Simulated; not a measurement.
# Na3Y: a trial structure relaxed

Where does Na3Y go from the start given, BiF3 (D0_3) type (Fm-3m, No. 225)?

Computed with an electronic-structure code (DFT PBE, scalar-relativistic, plane waves, PAW, unless a step's input says otherwise).

## 1. The system as given

It takes space group Fm-3m (No. 225, cubic). The conventional cell has a = 7.405 Å, b = 7.405 Å, c = 7.405 Å, α = 90.00°, β = 90.00°, γ = 90.00°. Na (site symmetry m-3m) is surrounded by 8 Na at 3.21 Å. Na (site symmetry -43m) is surrounded by 4 Na at 3.21 Å and 4 Y at 3.21 Å. Around Y (site symmetry m-3m) lie 8 Na at 3.21 Å.

As a file:

```
Na Y
1.0
     0.00000    3.70250    3.70250
     3.70250    0.00000    3.70250
     3.70250    3.70250    0.00000
Na Y
3 1
Direct
  0.50000 0.50000 0.50000
  0.25000 0.25000 0.25000
  0.75000 0.75000 0.75000
  0.00000 0.00000 0.00000
```

This is candidate A: BiF3 (D0_3) type (Fm-3m, No. 225).

## 2. Probe: one point at the start (candidate A)

Input file input.yaml:

```yaml
crystal:
  lattice:
    - [0.0, 3.7025033677, 3.7025033677]
    - [3.7025033677, 0.0, 3.7025033677]
    - [3.7025033677, 3.7025033677, 0.0]
  atoms:
    - { symbol: Na, position: [0.5, 0.5, 0.5] }
    - { symbol: Na, position: [0.25, 0.25, 0.25] }
    - { symbol: Na, position: [0.75, 0.75, 0.75] }
    - { symbol: "Y", position: [0.0, 0.0, 0.0] }
basis:
  ecutwfc: 420
kpoints:
  mp_grid: { grid: [4, 4, 4] }
hamiltonian:
  xc: pbe
scf:
  occupations: { method: gaussian, width: 0.1 }
  lower_state_search: "off"
output:
  forces: true
  stress: true
  eigenvalues: true
```

The run is started by

```console
dft run input.yaml --threads 1 --pin off --max-ram 2560MiB --backend cpu --events-out ev --progress --plain --runs-dir out
```

Log:

```text
Warning: RAYON_NUM_THREADS=1 ignored (pool sized by the plan → 1); use --threads N
Engine: dft, x86_64-unknown-linux-gnu
Pseudopotentials: kind: paw
Pseudopotential: Na, paw, valence charge 9, recommended cutoff 420 eV (normal), Na.paw
Pseudopotential: Y, paw, valence charge 11, recommended cutoff 420 eV (normal), Y.paw
Functional definition: PBE
  parameter kappa = 0.804
  parameter beta = 0.06672455060314922
  exchange = pbe_x(kappa = kappa, mu = beta*pi^2/3)
  correlation = pbe_c(beta = beta)
Crystal: 4 atoms, lattice volume = 101.512 Å³
Basis set: ecut = 420 eV, 1989 PW (Γ), exchange–correlation on 72×72×72 points (8 copies of the dense FFT grid, shifted against one another)
Bands: 23, of which v1, the nominal top of the filled ones, is band 19 counted from 1 (18 counted from 0)
Symmetry: 48 space group operations
Space group: Fm-3m (ITA 225), of the structure as read, at distance tolerance 4.7e-5 Å
k-points: 8 of 64
Non-local potential: Na, projectors of the file, l = 0: 3, l = 1: 2, l = 2: 1
Non-local potential: Y, projectors of the file, l = 0: 3, l = 1: 2, l = 2: 2, l = 3: 1
PAW form: soft (Blöchl's): semilocal exchange-correlation on the pseudo side does not see the compensation charge
PAW one-centre angular grid: Na, 110 points (default); XC on 64 Gauss nodes
PAW one-centre angular grid: Y, 590 points (default); XC on 64 Gauss nodes
Initial density: superposition of atomic densities (neutral atoms: chi_scale 0, normalization atom), corrected by the library's trained network
Initial wavefunctions: pseudopotential atomic-orbital guess
Functional: x = pbe(κ = 0.804, μ = 0.2195149727645171), c = pbe(β = 0.06672455060314922)
SCF iter   1: F=—  HF=-8305.805130 eV  |F-HF|=—  |Δ(HF+E_count)|=         —  Δρ=1.50e-3  dr2=2.60e-3  ethr=1.77e-3  ⟨swp⟩=5.2  Hψ=679  notcnv=0
preconditioner: auto → none  [insulator: Δε(μ)=0.108 eV  Ē_g=2.394 eV  σ=0.100 eV  W_gap=0.55  n_scr=14 (ndim 8)  ℏωp=9.0 eV  f_vac=0.000  D(μ)=2.66/eV (n_scr^D=14)  ε∞_Penn≈15.2]
SCF iter   2: F=—  HF=-8305.805217 eV  |F-HF|=—  |Δ(HF+E_count)|=   8.66e-5  Δρ=7.42e-4  dr2=4.93e-4  ethr=6.84e-6  ⟨swp⟩=2.2  Hψ=394  notcnv=0
SCF iter   3: F=—  HF=-8305.805343 eV  |F-HF|=—  |Δ(HF+E_count)|=   1.26e-4  Δρ=3.13e-4  dr2=1.11e-4  ethr=1.30e-6  ⟨swp⟩=2.0  Hψ=240  notcnv=0
SCF iter   4: F=—  HF=-8305.805369 eV  |F-HF|=—  |Δ(HF+E_count)|=   2.61e-5  Δρ=4.51e-5  dr2=5.66e-7  ethr=2.91e-7  ⟨swp⟩=2.0  Hψ=240  notcnv=0
SCF iter   5: F=—  HF=-8305.805391 eV  |F-HF|=—  |Δ(HF+E_count)|=   2.13e-5  Δρ=1.62e-5  dr2=8.61e-8  ethr=1.49e-9  ⟨swp⟩=2.0  Hψ=319  notcnv=0
SCF iter   6: F=-8305.805391 eV  HF=-8305.805391 eV  |F-HF|=3.33e-9  |Δ(HF+E_count)|=   2.48e-7  Δρ=2.75e-6  dr2=3.61e-9  ethr=2.26e-10  ⟨swp⟩=2.0  Hψ=679  notcnv=0
SCF 1 converged in 6 iterations: F = -8305.805391 eV  dr2 = 3.61e-9
SCF converged after 6 iterations
Free energy (F): -8305.805391 eV
Harris-Foulkes:  -8305.805391 eV  (|F-HF|=3.33e-9)
Internal energy: -8305.792135 eV  (E = F + TS)
E sigma→0 (E₀):  -8305.798763 eV
Entropy (-TS):   -0.013256 eV (-3.314 meV/atom)
Fermi energy:    6.046739 eV
--- Per-component energies (eV) ---
  E_band       = -759.114412
  E_kinetic    = 669.958127
  E_local      = -4500.815357  (includes V_loc(G=0)·N_el)
  E_nonlocal   = 397.630567
  E_hartree    = 1597.675748
  E_xc         = -290.006134
  E_vxc        = -349.067087  (∫ρ·V_xc dr)
  E_paw        = -3614.759628  (= ΣΔE_a)
  E_vpaw       = -172.173541  (= ΣTr[D̂ρ^β])
  E_aug_tail   = -0.000073  (compensation charges beyond the density's cutoff)
  E_ewald      = -2565.475386
  E_smearing   = -0.013256  (= −TS)
  E_closure    = 0.000000  (closes the sum)
  Σ components = -8305.805391   (vs F -8305.805391, Δ=0.00e0)
--- Forces (eV/Å), atoms counted from 1 ---
  atom   1  Na     0.00000000    -0.00000000    -0.00000000
  atom   2  Na    -0.00000000     0.00000000     0.00000000
  atom   3  Na     0.00000000     0.00000000     0.00000000
  atom   4  Y     -0.00000000    -0.00000000     0.00000000
  max |Σ_I F_I| component: 8.10e-18 eV/Å
--- Stress (GPa, compression-positive) ---
        7.025258       0.000000       0.000000
        0.000000       7.025258       0.000000
        0.000000       0.000000       7.025258
  P = ⅓ Tr σ = 7.0253 GPa (70.253 kbar)
--- Band table (eV; the first three rows and the last of 8) ---
  k-point 0: bands = ["-46.2828", "-46.2799", "-46.1236", "-37.7211", "-18.2354", "-18.2354", "-18.2354", "-18.2350", "-18.2350", "-18.2350", "-18.0585", "-18.0585", "-18.0585", "-17.6989", "-17.6989", "-17.6989", "1.4944", "6.0999", "6.0999", "6.0999", "6.7380", "6.7380", "9.4539"]
  k-point 1: bands = ["-46.2823", "-46.2803", "-46.1237", "-37.7210", "-18.2514", "-18.2441", "-18.2441", "-18.2330", "-18.2330", "-18.2207", "-18.0544", "-18.0544", "-18.0543", "-17.7065", "-17.6970", "-17.6970", "2.0781", "5.4644", "6.1487", "6.1487", "6.7641", "6.7641", "7.9607"]
  k-point 2: bands = ["-46.2812", "-46.2812", "-46.1238", "-37.7210", "-18.2497", "-18.2497", "-18.2412", "-18.2339", "-18.2339", "-18.2308", "-18.0544", "-18.0505", "-18.0505", "-17.7114", "-17.6950", "-17.6950", "3.3778", "4.0059", "5.9901", "5.9901", "7.1458", "7.3424", "7.3424"]
  k-point 7: bands = ["-46.2811", "-46.2811", "-46.1239", "-37.7210", "-18.2730", "-18.2514", "-18.2514", "-18.2503", "-18.2113", "-18.2109", "-18.0544", "-18.0544", "-18.0479", "-17.7034", "-17.7034", "-17.6872", "4.5983", "4.8365", "4.8946", "4.8946", "7.0930", "7.3731", "7.3731"]
```

Run time: 0.67 s. Hardware: 1 thread of INTEL XEON PLATINUM 8581C at 2.30GHz (Emerald Rapids), shared host; peak memory 0.39 GiB.

The probe gives pressure 7.0 GPa, largest force 0.00 eV/Å, gap on this mesh none (metal). With stress or forces this large, a rough relaxation on a coarse mesh goes ahead of the careful one.

## 3. Rough relaxation on the coarse mesh (candidate A)

Changes to input.yaml since step 2:

```diff
@@ -23 +23,6 @@
   eigenvalues: true
+relax:
+  adjacent_minimum: "off"
+  f_tol: 0.04
+  max_steps: 70
+  cell: { stress_tol: 0.4 }
```

The run is started by

```console
dft run input.yaml --threads 1 --pin off --max-ram 2560MiB --backend cpu --events-out ev --progress --plain --runs-dir out
```

Log:

```text
Warning: RAYON_NUM_THREADS=1 ignored (pool sized by the plan → 1); use --threads N
[... 9 set-up lines as earlier in the session ...]
Crystal: 4 atoms, lattice volume = 101.512 Å³
Basis set: ecut = 420 eV, 1989 PW (Γ), exchange–correlation on 72×72×72 points (8 copies of the dense FFT grid, shifted against one another)
Bands: 23, of which v1, the nominal top of the filled ones, is band 19 counted from 1 (18 counted from 0)
[... 2 set-up lines as earlier in the session ...]
k-points: 8 of 64
[... 8 set-up lines as earlier in the session ...]
SCF iter   1: F=—  HF=-8305.805130 eV  |F-HF|=—  |Δ(HF+E_count)|=         —  Δρ=1.50e-3  dr2=2.60e-3  ethr=1.77e-3  ⟨swp⟩=5.2  Hψ=679  notcnv=0
preconditioner: auto → none  [insulator: Δε(μ)=0.108 eV  Ē_g=2.394 eV  σ=0.100 eV  W_gap=0.55  n_scr=14 (ndim 8)  ℏωp=9.0 eV  f_vac=0.000  D(μ)=2.66/eV (n_scr^D=14)  ε∞_Penn≈15.2]
SCF iter   2: F=—  HF=-8305.805212 eV  |F-HF|=—  |Δ(HF+E_count)|=   8.15e-5  Δρ=7.42e-4  dr2=4.93e-4  ethr=6.84e-6  ⟨swp⟩=2.2  Hψ=394  notcnv=0
SCF iter   3: F=—  HF=-8305.805338 eV  |F-HF|=—  |Δ(HF+E_count)|=   1.26e-4  Δρ=3.13e-4  dr2=1.11e-4  ethr=1.30e-6  ⟨swp⟩=2.0  Hψ=240  notcnv=0
SCF iter   4: F=—  HF=-8305.805365 eV  |F-HF|=—  |Δ(HF+E_count)|=   2.70e-5  Δρ=4.52e-5  dr2=5.66e-7  ethr=2.91e-7  ⟨swp⟩=2.0  Hψ=240  notcnv=0
SCF iter   5: F=—  HF=-8305.805391 eV  |F-HF|=—  |Δ(HF+E_count)|=   2.57e-5  Δρ=1.62e-5  dr2=8.61e-8  ethr=1.49e-9  ⟨swp⟩=2.0  Hψ=319  notcnv=0
SCF iter   6: F=-8305.805391 eV  HF=-8305.805391 eV  |F-HF|=3.23e-9  |Δ(HF+E_count)|=   2.49e-7  Δρ=2.72e-6  dr2=3.54e-9  ethr=2.27e-10  ⟨swp⟩=2.0  Hψ=679  notcnv=0
SCF 1 converged in 6 iterations: F = -8305.805391 eV  dr2 = 3.54e-9
relax step   1: F+E_penalty+E_count = -8305.80539099 eV  Δ(F+E_penalty+E_count) = +0.000e0 eV  max|allowed force component| = 5.782e-18 eV/Å  Δτ_max = 0.0000 Å  P = +7.025 GPa  Ω = 101.512 Å³  (6 SCF iters, dr2 threshold 1.00e-7 eV, accepted)
Crystal: 4 atoms, lattice volume = 116.760 Å³
Basis set: ecut = 420 eV, 2277 PW (Γ), exchange–correlation on 72×72×72 points (8 copies of the dense FFT grid, shifted against one another)
Initial density: handed on by an earlier stage of this run
Initial wavefunctions: those handed on with the density
iter 1 solved again at ethr=1.31e-5 eV; its pass at ethr=3.10e-3 eV (dr2=4.96e-3 eV) is discarded
SCF iter   1: F=—  HF=-8306.254951 eV  |F-HF|=—  |Δ(HF+E_count)|=         —  Δρ=1.60e-3  dr2=5.00e-3  ethr=1.31e-5  ⟨swp⟩=2.6  Hψ=1068  notcnv=0
preconditioner: auto → Kerker (q_TF=auto, 2.263 Å⁻¹)  [metal: Δε(μ)=0.082 eV  Ē_g=2.198 eV  σ=0.100 eV  W_gap=0.44  n_scr=14 (ndim 8)  ℏωp=8.4 eV  f_vac=0.000  D(μ)=3.61/eV (n_scr^D=26)]
SCF iter   2: F=—  HF=-8306.253974 eV  |F-HF|=—  |Δ(HF+E_count)|=   9.77e-4  Δρ=1.06e-3  dr2=2.22e-3  ethr=1.31e-5  ⟨swp⟩=1.6  Hψ=190  notcnv=0
SCF iter   3: F=—  HF=-8306.253407 eV  |F-HF|=—  |Δ(HF+E_count)|=   5.67e-4  Δρ=2.51e-4  dr2=1.09e-4  ethr=5.84e-6  ⟨swp⟩=2.0  Hψ=212  notcnv=0
SCF iter   4: F=—  HF=-8306.253401 eV  |F-HF|=—  |Δ(HF+E_count)|=   6.80e-6  Δρ=1.04e-4  dr2=1.91e-5  ethr=2.86e-7  ⟨swp⟩=2.0  Hψ=335  notcnv=0
SCF iter   5: F=—  HF=-8306.253397 eV  |F-HF|=—  |Δ(HF+E_count)|=   3.51e-6  Δρ=2.14e-5  dr2=1.09e-6  ethr=5.03e-8  ⟨swp⟩=2.0  Hψ=216  notcnv=0
SCF iter   6: F=-8306.253397 eV  HF=-8306.253397 eV  |F-HF|=8.47e-8  |Δ(HF+E_count)|=   2.62e-7  Δρ=7.14e-6  dr2=1.32e-7  ethr=1.05e-9  ⟨swp⟩=5.1  Hψ=659  notcnv=0
SCF 2 converged in 6 iterations: F = -8306.253397 eV  dr2 = 1.32e-7
relax step   2: F+E_penalty+E_count = -8306.25339679 eV  Δ(F+E_penalty+E_count) = -4.480e-1 eV  max|allowed force component| = 1.359e-17 eV/Å  Δτ_max = 0.0000 Å  P = +2.807 GPa  Ω = 116.760 Å³  energy of the carried Pulay correction = -3.867e-4 eV  (6 SCF iters, dr2 threshold 4.00e-7 eV, accepted)
Crystal: 4 atoms, lattice volume = 129.681 Å³
Basis set: ecut = 420 eV, 2637 PW (Γ), exchange–correlation on 72×72×72 points (8 copies of the dense FFT grid, shifted against one another)
iter 1 solved again at ethr=3.97e-6 eV; its pass at ethr=3.10e-3 eV (dr2=1.51e-3 eV) is discarded
SCF iter   1: F=—  HF=-8306.388239 eV  |F-HF|=—  |Δ(HF+E_count)|=         —  Δρ=1.05e-3  dr2=1.51e-3  ethr=3.97e-6  ⟨swp⟩=2.1  Hψ=1004  notcnv=0
preconditioner: auto → Kerker (q_TF=auto, 2.224 Å⁻¹)  [metal: Δε(μ)=0.063 eV  Ē_g=2.037 eV  σ=0.100 eV  W_gap=0.33  n_scr=26 (ndim 8)  ℏωp=8.0 eV  f_vac=0.000  D(μ)=5.66/eV (n_scr^D=58)]
SCF iter   2: F=—  HF=-8306.388263 eV  |F-HF|=—  |Δ(HF+E_count)|=   2.37e-5  Δρ=6.89e-4  dr2=7.35e-4  ethr=3.96e-6  ⟨swp⟩=1.1  Hψ=185  notcnv=0
SCF iter   3: F=—  HF=-8306.388344 eV  |F-HF|=—  |Δ(HF+E_count)|=   8.10e-5  Δρ=1.37e-4  dr2=5.66e-5  ethr=1.93e-6  ⟨swp⟩=2.0  Hψ=210  notcnv=0
SCF iter   4: F=—  HF=-8306.388312 eV  |F-HF|=—  |Δ(HF+E_count)|=   3.19e-5  Δρ=6.01e-5  dr2=6.45e-6  ethr=1.49e-7  ⟨swp⟩=2.9  Hψ=342  notcnv=0
SCF iter   5: F=—  HF=-8306.388309 eV  |F-HF|=—  |Δ(HF+E_count)|=   2.90e-6  Δρ=1.89e-5  dr2=1.20e-6  ethr=1.70e-8  ⟨swp⟩=2.0  Hψ=334  notcnv=0
SCF iter   6: F=-8306.388309 eV  HF=-8306.388309 eV  |F-HF|=4.91e-8  |Δ(HF+E_count)|=   4.27e-7  Δρ=5.84e-6  dr2=1.01e-7  ethr=1.05e-9  ⟨swp⟩=4.9  Hψ=649  notcnv=0
SCF 3 converged in 6 iterations: F = -8306.388309 eV  dr2 = 1.01e-7
relax step   3: F+E_penalty+E_count = -8306.38830863 eV  Δ(F+E_penalty+E_count) = -1.349e-1 eV  max|allowed force component| = 1.185e-17 eV/Å  Δτ_max = 0.0000 Å  P = +0.704 GPa  Ω = 129.681 Å³  energy of the carried Pulay correction = -6.748e-4 eV  (6 SCF iters, dr2 threshold 4.00e-7 eV, accepted)
Crystal: 4 atoms, lattice volume = 134.670 Å³
Basis set: ecut = 420 eV, 2685 PW (Γ), exchange–correlation on 72×72×72 points (8 copies of the dense FFT grid, shifted against one another)
iter 1 solved again at ethr=5.32e-7 eV; its pass at ethr=3.10e-3 eV (dr2=2.02e-4 eV) is discarded
SCF iter   1: F=—  HF=-8306.400422 eV  |F-HF|=—  |Δ(HF+E_count)|=         —  Δρ=4.09e-4  dr2=2.00e-4  ethr=5.32e-7  ⟨swp⟩=2.1  Hψ=1074  notcnv=0
preconditioner: auto → Kerker (q_TF=auto, 2.210 Å⁻¹)  [metal: Δε(μ)=0.051 eV  Ē_g=2.022 eV  σ=0.100 eV  W_gap=0.27  n_scr=26 (ndim 8)  ℏωp=7.8 eV  f_vac=0.000  D(μ)=6.36/eV (n_scr^D=58)]
SCF iter   2: F=—  HF=-8306.400403 eV  |F-HF|=—  |Δ(HF+E_count)|=   1.88e-5  Δρ=2.62e-4  dr2=1.08e-4  ethr=5.27e-7  ⟨swp⟩=1.0  Hψ=184  notcnv=0
SCF iter   3: F=—  HF=-8306.400431 eV  |F-HF|=—  |Δ(HF+E_count)|=   2.71e-5  Δρ=6.25e-5  dr2=1.24e-5  ethr=2.83e-7  ⟨swp⟩=2.0  Hψ=208  notcnv=0
SCF iter   4: F=—  HF=-8306.400429 eV  |F-HF|=—  |Δ(HF+E_count)|=   1.93e-6  Δρ=2.87e-5  dr2=1.96e-6  ethr=3.26e-8  ⟨swp⟩=2.0  Hψ=307  notcnv=0
SCF iter   5: F=-8306.400428 eV  HF=-8306.400428 eV  |F-HF|=1.19e-7  |Δ(HF+E_count)|=   7.71e-7  Δρ=8.36e-6  dr2=2.35e-7  ethr=1.05e-9  ⟨swp⟩=2.0  Hψ=705  notcnv=0
SCF 4 converged in 5 iterations: F = -8306.400428 eV  dr2 = 2.35e-7
relax step   4: F+E_penalty+E_count = -8306.40042779 eV  Δ(F+E_penalty+E_count) = -1.212e-2 eV  max|allowed force component| = 2.024e-18 eV/Å  Δτ_max = 0.0000 Å  P = +0.094 GPa  Ω = 134.670 Å³  energy of the carried Pulay correction = -7.777e-4 eV  (5 SCF iters, dr2 threshold 4.00e-7 eV, accepted)
Basis set: ecut = 420 eV, 2685 PW (Γ), exchange–correlation on 80×80×80 points (8 copies of the dense FFT grid, shifted against one another)
Initial wavefunctions: pseudopotential atomic-orbital guess (no wavefunctions were taken with the density)
iter 1 solved again at ethr=1.38e-7 eV; its pass at ethr=3.10e-3 eV (dr2=5.24e-5 eV) is discarded
SCF iter   1: F=—  HF=-8306.403930 eV  |F-HF|=—  |Δ(HF+E_count)|=         —  Δρ=7.51e-4  dr2=5.03e-5  ethr=1.38e-7  ⟨swp⟩=3.1  Hψ=1164  notcnv=0
preconditioner: auto → Kerker (q_TF=auto, 2.210 Å⁻¹)  [metal: Δε(μ)=0.051 eV  Ē_g=2.022 eV  σ=0.100 eV  W_gap=0.27  n_scr=26 (ndim 8)  ℏωp=7.8 eV  f_vac=0.000  D(μ)=6.37/eV (n_scr^D=58)]
SCF iter   2: F=—  HF=-8306.408565 eV  |F-HF|=—  |Δ(HF+E_count)|=   4.64e-3  Δρ=3.57e-4  dr2=7.49e-6  ethr=1.32e-7  ⟨swp⟩=2.0  Hψ=336  notcnv=0
SCF iter   3: F=—  HF=-8306.409763 eV  |F-HF|=—  |Δ(HF+E_count)|=   1.20e-3  Δρ=1.11e-4  dr2=1.42e-6  ethr=1.97e-8  ⟨swp⟩=2.0  Hψ=341  notcnv=0
SCF iter   4: F=—  HF=-8306.409878 eV  |F-HF|=—  |Δ(HF+E_count)|=   1.15e-4  Δρ=7.25e-6  dr2=1.53e-7  ethr=3.74e-9  ⟨swp⟩=2.0  Hψ=341  notcnv=0
SCF iter   5: F=—  HF=-8306.409878 eV  |F-HF|=—  |Δ(HF+E_count)|=   4.21e-9  Δρ=2.18e-6  dr2=1.82e-8  ethr=4.02e-10  ⟨swp⟩=2.0  Hψ=208  notcnv=0
SCF iter   6: F=-8306.409878 eV  HF=-8306.409878 eV  |F-HF|=3.80e-10  |Δ(HF+E_count)|=   6.10e-9  Δρ=6.30e-7  dr2=1.04e-9  ethr=6.74e-12  ⟨swp⟩=4.8  Hψ=564  notcnv=0
SCF 5 converged in 6 iterations: F = -8306.409878 eV  dr2 = 1.04e-9
relax step   5: F+E_penalty+E_count = -8306.40987786 eV  Δ(F+E_penalty+E_count) = -9.450e-3 eV  max|allowed force component| = 3.903e-18 eV/Å  Δτ_max = 0.0000 Å  P = +0.270 GPa  Ω = 134.670 Å³  stress off target by 2.70e-1 GPa  SCF on the basis re-selected at this cell (its energy is not comparable with the rows above)  (6 SCF iters)
basis re-selected at this cell: Δ(F+E_penalty+E_count) = -9.450e-3 eV, ΔP = +0.176 GPa vs the last step (what re-selecting the basis moved, of the pressure what is left beyond the Pulay correction that the steps carried, after the strain that the cell walked since its last selection, with what the two solves' SCF thresholds leave and, on support functions, any second-order correction that the steps lacked; it is no measure of the basis error at this ecutwfc). The dense FFT grid was sized anew with the basis: this SCF ran on 40×40×40 points, the steps before it on 36×36×36, so part of this shift can come from that change (see relax.cell in the input reference). This SCF's stress stands 2.70e-1 GPa from its target on what of the cell is left free (relax.cell.stress_tol is 4.00e-1 GPa) and its largest allowed force component is 3.90e-18 eV/Å (relax.f_tol is 4.00e-2 eV/Å): within both
SCF converged after 6 iterations
Free energy (F): -8306.409878 eV
Harris-Foulkes:  -8306.409878 eV  (|F-HF|=3.80e-10)
Internal energy: -8306.378049 eV  (E = F + TS)
E sigma→0 (E₀):  -8306.393964 eV
Entropy (-TS):   -0.031828 eV (-7.957 meV/atom)
Fermi energy:    3.980821 eV
--- Per-component energies (eV) ---
  E_band       = -843.822786
  E_kinetic    = 663.113570
  E_local      = -4872.894549  (includes V_loc(G=0)·N_el)
  E_nonlocal   = 396.092267
  E_hartree    = 1743.558447
  E_xc         = -286.746619
  E_vxc        = -344.666727  (∫ρ·V_xc dr)
  E_paw        = -3614.700849  (= ΣΔE_a)
  E_vpaw       = -172.584565  (= ΣTr[D̂ρ^β])
  E_aug_tail   = -0.000089  (compensation charges beyond the density's cutoff)
  E_ewald      = -2334.800228
  E_smearing   = -0.031828  (= −TS)
  E_closure    = -0.000000  (closes the sum)
  Σ components = -8306.409878   (vs F -8306.409878, Δ=0.00e0)
--- Forces (eV/Å), atoms counted from 1 ---
  atom   1  Na     0.00000000     0.00000000     0.00000000
  atom   2  Na    -0.00000000    -0.00000000     0.00000000
  atom   3  Na     0.00000000     0.00000000     0.00000000
  atom   4  Y     -0.00000000     0.00000000    -0.00000000
  max |Σ_I F_I| component: 2.02e-18 eV/Å
--- Stress (GPa, compression-positive) ---
        0.269712       0.000000       0.000000
        0.000000       0.269712       0.000000
        0.000000      -0.000000       0.269712
  P = ⅓ Tr σ = 0.2697 GPa (2.697 kbar)
--- Band table (eV; the first three rows and the last of 8) ---
  k-point 0: bands = ["-48.4540", "-48.4106", "-48.4101", "-40.3633", "-20.3818", "-20.3818", "-20.3818", "-20.3616", "-20.3616", "-20.3616", "-20.3440", "-20.3440", "-20.3440", "-20.2736", "-20.2736", "-20.2736", "0.0215", "4.0424", "4.0424", "4.0424", "4.5870", "4.5870", "6.6907"]
  k-point 1: bands = ["-48.4540", "-48.4105", "-48.4102", "-40.3633", "-20.3858", "-20.3828", "-20.3828", "-20.3683", "-20.3683", "-20.3599", "-20.3384", "-20.3384", "-20.3368", "-20.2798", "-20.2717", "-20.2717", "0.4862", "3.4531", "4.0920", "4.0920", "4.5735", "4.5735", "5.2636"]
  k-point 2: bands = ["-48.4539", "-48.4104", "-48.4104", "-40.3633", "-20.3838", "-20.3838", "-20.3817", "-20.3730", "-20.3730", "-20.3628", "-20.3372", "-20.3348", "-20.3348", "-20.2818", "-20.2698", "-20.2698", "1.5372", "2.1270", "3.9855", "3.9855", "4.6473", "4.9421", "4.9421"]
  k-point 7: bands = ["-48.4539", "-48.4104", "-48.4104", "-40.3633", "-20.3913", "-20.3913", "-20.3863", "-20.3839", "-20.3528", "-20.3528", "-20.3370", "-20.3359", "-20.3358", "-20.2780", "-20.2780", "-20.2640", "2.6158", "2.7822", "2.9190", "2.9190", "4.7502", "4.9378", "4.9378"]
--- Relaxed structure (4 steps of the walk, 4 accepted, 1 SCFs on fresh bases) ---
  F+E_penalty+E_count = -8306.40987786 eV   max|allowed force component| = 3.903e-18 eV/Å   (the final SCF, on the basis selected at the relaxed cell)
  cell:  # Å, volume = 134.6700 Å³
    - [-2.624116596941229e-33, 4.068305777465843, 4.068305777465843]
    - [4.068305777465843, -1.6623651257321863e-33, 4.068305777465843]
    - [4.068305777465843, 4.068305777465843, 3.3756839717933276e-34]
  atoms:
    - { symbol: Na, position: [0.5, 0.5, 0.5] }
    - { symbol: Na, position: [0.25, 0.25, 0.25] }
    - { symbol: Na, position: [0.75, 0.75, 0.75] }
    - { symbol: Y, position: [-1.3478862634734493e-33, 8.538605405345985e-34, 8.323561304669968e-34] }
```

It took 3.5 s on 1 thread of INTEL XEON PLATINUM 8581C at 2.30GHz (Emerald Rapids), shared host; peak memory 0.42 GiB.

Step by step:

| step | E - E(step 1) (eV/cell) | largest force component (eV/Å) | pressure (GPa) | volume (Å³) |
| --- | --- | --- | --- | --- |
| 1 | 0.0000 | 0.0000 | 7.03 | 101.51 |
| 2 | -0.4480 | 0.0000 | 2.81 | 116.76 |
| 3 | -0.5829 | 0.0000 | 0.70 | 129.68 |
| 4 | -0.5950 | 0.0000 | 0.09 | 134.67 |
| 5 | -0.6045 | 0.0000 | 0.27 | 134.67 |

Step 1 is the start. Step 5 repeats the geometry before it on a plane-wave basis chosen anew for that cell, so its energy need not be comparable with the rows above.

Lengths and angles in the start's conventional setting:

|  | before | after | change |
| --- | --- | --- | --- |
| a (Å) | 7.405 | 8.137 | +9.9 % |
| b (Å) | 7.405 | 8.137 | +9.9 % |
| c (Å) | 7.405 | 8.137 | +9.9 % |
| volume (Å³/atom) | 25.38 | 33.67 | +32.7 % |
| shortest distance (Å) | 3.206 | 3.523 | +9.9 % |
| space group (0.01 Å) | Fm-3m | Fm-3m | same |

Forces and stress were held to the start's 48 operations: a distortion of lower symmetry was not tested.

(Part 1 of 2 ends here.)
